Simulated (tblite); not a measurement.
# GFN2-xTB run of C3H5F (allyl fluoride)

Aim: the electronic atomisation energy of C3H5F (allyl fluoride) at GFN2-xTB, from 4 runs. 

The results are computed with tblite 0.8.0.

18 further runs of the same task are left out: 18 set aside as unsound or not needed.

### 1 The system as given

C3H5F: 9 atoms, total charge 0, spin state singlet. As SMILES, `C=CCF`. Geometry: optimised at GFN2-xTB. This is one conformer, not always the lowest.

Bond lengths: C1–C2 1.319 Å, C2–C3 1.495 Å, C3–F4 1.376 Å, C1–H5 1.076 Å, C1–H6 1.078 Å, C2–H7 1.081 Å, C3–H8 1.098 Å, C3–H9 1.095 Å. Some angles: C1–C2–C3 124.0°, C2–C3–F4 110.7°, C1–C2–H7 121.5°, C3–C2–H7 114.5°, C2–C1–H5 121.8°, C2–C1–H6 121.8°, C2–C3–H8 110.8°, C2–C3–H9 112.2°, F4–C3–H8 106.1°, F4–C3–H9 107.1°.

### 2 Vibrational wavenumbers at GFN2-xTB

start.xyz reads:

```xyz
9

C     -0.560308     1.157862    -0.582128
C      0.321967     0.197369    -0.386641
C      0.185958    -0.862101     0.659359
F      0.605539    -2.079923     0.175071
H     -0.415177     1.916310    -1.331279
H     -1.460051     1.231309     0.006648
H      1.220087     0.124997    -0.984074
H      0.826628    -0.641278     1.523826
H     -0.850542    -0.986844     0.988219
```

job.py reads:

```python
"""GFN2-xTB harmonic vibrations"""
import json
import numpy as np
from tblite.interface import Calculator
from tblite.interface import symbols_to_numbers
from ase.data import atomic_masses

symbols = list(map(str, np.loadtxt("start.xyz", skiprows=2, usecols=0, dtype=str, ndmin=1)))
numbers = np.array(symbols_to_numbers(symbols))
positions = np.loadtxt("start.xyz", skiprows=2, usecols=(1, 2, 3), ndmin=2) / 0.5291772

tb = Calculator("GFN2-xTB", numbers, positions, charge=0, uhf=0)
tb.set("verbosity", 0)
tb.set("accuracy", 0.01)
result = tb.singlepoint()
h = 0.005  # bohr
n = positions.size
H, D = np.zeros((n, n)), np.zeros((n, 3))
for a in range(n):
    g, d = [], []
    for sign in (1, -1):
        x = positions.ravel().copy()
        x[a] += sign * h
        tb.update(x.reshape(-1, 3))
        y = tb.singlepoint()
        g.append(y.get('gradient').ravel())
        d.append(y.get('dipole'))
    H[a], D[a] = (g[0] - g[1]) / (2 * h), (d[0] - d[1]) / (2 * h)
mass = np.repeat(atomic_masses[numbers], 3)
H = (H + H.T) / 2 / np.sqrt(np.outer(mass, mass))
# project out translations and rotations
com = positions - atomic_masses[numbers] @ positions / atomic_masses[numbers].sum()
T = [np.tile(v, len(numbers)) for v in np.eye(3)] + [np.cross(com, v).ravel() for v in np.eye(3)]
U, sv, _ = np.linalg.svd((np.array(T) * np.sqrt(mass)).T)
Q = U[:, (sv > 1e-3 * sv.max()).sum():]
w, V = np.linalg.eigh(Q.T @ H @ Q)
freq = np.sign(w) * np.sqrt(np.abs(w)) * 5140.487
inten = (((Q @ V).T / np.sqrt(mass)) @ D) ** 2
inten = inten.sum(axis=1) * 974.88
print(f"E = {result.get('energy'):.8f} Eh, max gradient {np.abs(result.get('gradient')).max():.2e} Eh/bohr")
print("mode   frequency/cm^-1   IR/(km/mol)")
for i, (v, s) in enumerate(zip(freq, inten), 1):
    print(f"{i:4d} {v:14.2f} {s:14.3f}")
zpe = freq[freq > 0].sum() / 2 / 219474.63
print(f"imaginary modes: {(freq < -10).sum()}, zero-point energy {zpe:.6f} Eh = {zpe * 27.211386:.4f} eV")
out = {k: np.asarray(result.get(k)).tolist() for k in ("energy", "gradient", "charges", "dipole", "orbital-energies", "orbital-occupations")}
out.update(symbols=symbols, positions=(positions * 0.529177210903).tolist(), frequencies=freq.tolist(), intensities=inten.tolist(), zpe=zpe)
json.dump(out, open("results.json", "w"))
```

Run with:

```console
$ python job.py
```

The log of the run:

```text
E = -13.66299439 Eh, max gradient 2.69e-05 Eh/bohr
mode   frequency/cm^-1   IR/(km/mol)
   1          70.00          3.271
   2         310.49          5.866
   3         437.33          4.286
   4         609.57          4.807
   5         901.01          8.498
   6         913.19          5.729
   7         958.36          5.161
   8        1019.47         37.481
   9        1040.53         72.156
  10        1130.03          1.594
  11        1203.30          5.366
  12        1260.85          2.291
  13        1312.90          7.756
  14        1410.05          0.487
  15        1429.07          1.615
  16        1718.89          4.461
  17        2902.05         28.654
  18        2950.53         26.716
  19        3078.63         13.060
  20        3102.85         22.448
  21        3135.93         33.497
imaginary modes: 0, zero-point energy 0.070384 Eh = 1.9152 eV
```

It took 0.43 s on 1 thread of Intel Xeon at 2.70GHz, shared host.

### 3 The C atom: a single-point energy at GFN2-xTB

calc.py reads:

```python
import json
import numpy as np
from tblite.interface import Calculator

symbols = ["C"]
numbers = np.array([6])
positions = np.array([  # bohr
    [0.000000, 0.000000, 0.000000],
])

xtb = Calculator("GFN2-xTB", numbers, positions, charge=0, uhf=2)
xtb.set("accuracy", 0.1)
xtb.add("spin-polarization", 1.0)
wfn = xtb.singlepoint()

print(f"Energy: {wfn.get('energy') * 2625.4996:.8f} kJ/mol")
eps = np.atleast_2d(wfn.get("orbital-energies")) * 27.211386
occ = np.atleast_2d(wfn.get("orbital-occupations"))
filled = occ.sum(axis=0) if eps.shape[0] == 1 else occ[0]
homo = np.nonzero(filled > 0.5)[0].max()
print("  MO   occupation   energy/eV")
for i in range(max(0, homo - 4), min(eps.shape[1], homo + 5)):
    print(f"{i + 1:4d} {filled[i]:10.4f} {eps[0, i]:12.4f}")
mu = wfn.get("dipole") * 2.541746
print(f"Dipole moment: {np.linalg.norm(mu):.4f} D, components " + " ".join(f"{c:.4f}" for c in mu))
q = wfn.get("charges")
print("Charges:", " ".join(f"{s}{i + 1}={c:+.4f}" for i, (s, c) in enumerate(zip(symbols, q))))
out = {k: np.asarray(wfn.get(k)).tolist() for k in ("energy", "gradient", "charges", "dipole", "orbital-energies", "orbital-occupations")}
out.update(symbols=symbols, positions=(positions * 0.529177210903).tolist())
json.dump(out, open("results.json", "w"))
```

Run the same way, it converges to -1.83865 Eh (log not shown).

### 4 The F atom: a single-point energy at GFN2-xTB

run.py reads:

```python
"""GFN2-xTB single point"""
import json
import numpy as np
from tblite.interface import Calculator

symbols = ["F"]
numbers = np.array([9])
positions = np.array([
    [0.000000, 0.000000, 0.000000],
]) / 0.5291772

calculator = Calculator("GFN2-xTB", numbers, positions, charge=0, uhf=1)
calculator.set("accuracy", 0.1)
calculator.add("spin-polarization", 1.0)
res = calculator.singlepoint()

print(f"Energy: {res.get('energy') * 2625.4996:.8f} kJ/mol")
eps = np.atleast_2d(res.get("orbital-energies")) * 27.211386
occ = np.atleast_2d(res.get("orbital-occupations"))
filled = occ.sum(axis=0) if eps.shape[0] == 1 else occ[0]
homo = np.nonzero(filled > 0.5)[0].max()
print("  MO   occupation   energy/eV")
for i in range(max(0, homo - 4), min(eps.shape[1], homo + 5)):
    print(f"{i + 1:4d} {filled[i]:10.4f} {eps[0, i]:12.4f}")
mu = res.get("dipole") * 2.541746
print(f"Dipole moment: {np.linalg.norm(mu):.4f} D, components " + " ".join(f"{c:.4f}" for c in mu))
q = res.get("charges")
print("Charges:", " ".join(f"{s}{i + 1}={c:+.4f}" for i, (s, c) in enumerate(zip(symbols, q))))
out = {k: np.asarray(res.get(k)).tolist() for k in ("energy", "gradient", "charges", "dipole", "orbital-energies", "orbital-occupations")}
out.update(symbols=symbols, positions=(positions * 0.529177210903).tolist())
json.dump(out, open("results.json", "w"))
```

Run with:

```console
$ python run.py
```

The log of the run:

```text
------------------------------------------------------------
  cycle        total energy    energy error   density error
------------------------------------------------------------
      1     -4.634302464231  -4.6343025E+00   2.1320072E-01
      2     -4.634302464231   0.0000000E+00   1.2792043E-01
      3     -4.634302464231   0.0000000E+00   7.6744583E-06
      4     -4.634302464231   0.0000000E+00   5.9648487E-15
------------------------------------------------------------

 total:                                   0.001 sec
Energy: -12167.35926612 kJ/mol
  MO   occupation   energy/eV
   1     1.0000     -24.3068
   2     1.0000     -16.5609
   3     1.0000     -16.5609
   4     1.0000     -16.5609
Dipole moment: 0.0000 D, components 0.0000 0.0000 0.0000
Charges: F1=+0.0000
```

It took 0.14 s on 1 thread of Intel Xeon at 2.70GHz, shared host.

### 5 The H atom: the energy at GFN2-xTB

calc.py reads:

```python
import json
import numpy as np
from tblite.interface import Calculator

symbols = ["H"]
numbers = np.array([1])
positions = np.array([
    [0.000000, 0.000000, 0.000000],
]) / 0.52917721

xtb = Calculator("GFN2-xTB", numbers, positions, charge=0, uhf=1)
xtb.set("verbosity", 0)
xtb.set("accuracy", 0.1)
xtb.add("spin-polarization", 1.0)
res = xtb.singlepoint()

print(f"Energy: {res.get('energy') * 27.211386:.8f} eV")
eps = np.atleast_2d(res.get("orbital-energies")) * 27.211386
occ = np.atleast_2d(res.get("orbital-occupations"))
filled = occ.sum(axis=0) if eps.shape[0] == 1 else occ[0]
homo = np.nonzero(filled > 0.5)[0].max()
print(f"HOMO {eps[0, homo]:.4f} eV")
if homo + 1 < eps.shape[1]:
    print(f"LUMO {eps[0, homo + 1]:.4f} eV, gap {eps[0, homo + 1] - eps[0, homo]:.4f} eV")
mu = res.get("dipole") * 2.541746
print(f"Dipole moment: {np.linalg.norm(mu):.4f} D, components " + " ".join(f"{c:.4f}" for c in mu))
q = res.get("charges")
print("Charges:", " ".join(f"{s}{i + 1}={c:+.4f}" for i, (s, c) in enumerate(zip(symbols, q))))
out = {k: np.asarray(res.get(k)).tolist() for k in ("energy", "gradient", "charges", "dipole", "orbital-energies", "orbital-occupations")}
out.update(symbols=symbols, positions=(positions * 0.529177210903).tolist())
json.dump(out, open("results.json", "w"))
```

Run with:

```console
$ python calc.py
```

The log of the run:

```text
Energy: -11.68171913 eV
HOMO -12.6562 eV
Dipole moment: 0.0000 D, components 0.0000 0.0000 0.0000
Charges: H1=+0.0000
```

Wall time 0.25 s (1 thread of Intel Xeon at 2.70GHz, shared host).

### 6 Outcome

At GFN2-xTB:

```
                                     quantity         value
                       molecule: total energy  -13.66299 Eh
                      molecule: dipole moment        2.31 D
                        molecule: HOMO energy     -11.51 eV
                        molecule: LUMO energy      -6.14 eV
                      molecule: HOMO–LUMO gap       5.37 eV
           molecule: largest force on an atom    0.001 eV/Å
         molecule: lowest harmonic wavenumber       70 cm⁻¹
        molecule: highest harmonic wavenumber     3136 cm⁻¹
                  molecule: zero-point energy  184.8 kJ/mol
                         C atom: total energy   -1.83865 Eh
                        C atom: dipole moment        0.00 D
C atom: HOMO energy (as the program lists it)     -14.11 eV
             C atom: largest force on an atom    0.000 eV/Å
                         F atom: total energy   -4.63430 Eh
                        F atom: dipole moment        0.00 D
F atom: HOMO energy (as the program lists it)     -16.56 eV
             F atom: largest force on an atom    0.000 eV/Å
                         H atom: total energy   -0.42930 Eh
                        H atom: dipole moment        0.00 D
H atom: HOMO energy (as the program lists it)     -12.66 eV
             H atom: largest force on an atom    0.000 eV/Å
                electronic atomisation energy     37.178 eV
```

Taking the molecule apart into free atoms costs 37.18 eV (3587 kJ/mol), before zero-point energy and without spin-orbit coupling. Tight-binding and semi-empirical models aren't fitted to free atoms, so this value can be far from the true one. All 21 modes (molecule) are real, so the shape is a minimum at this level.
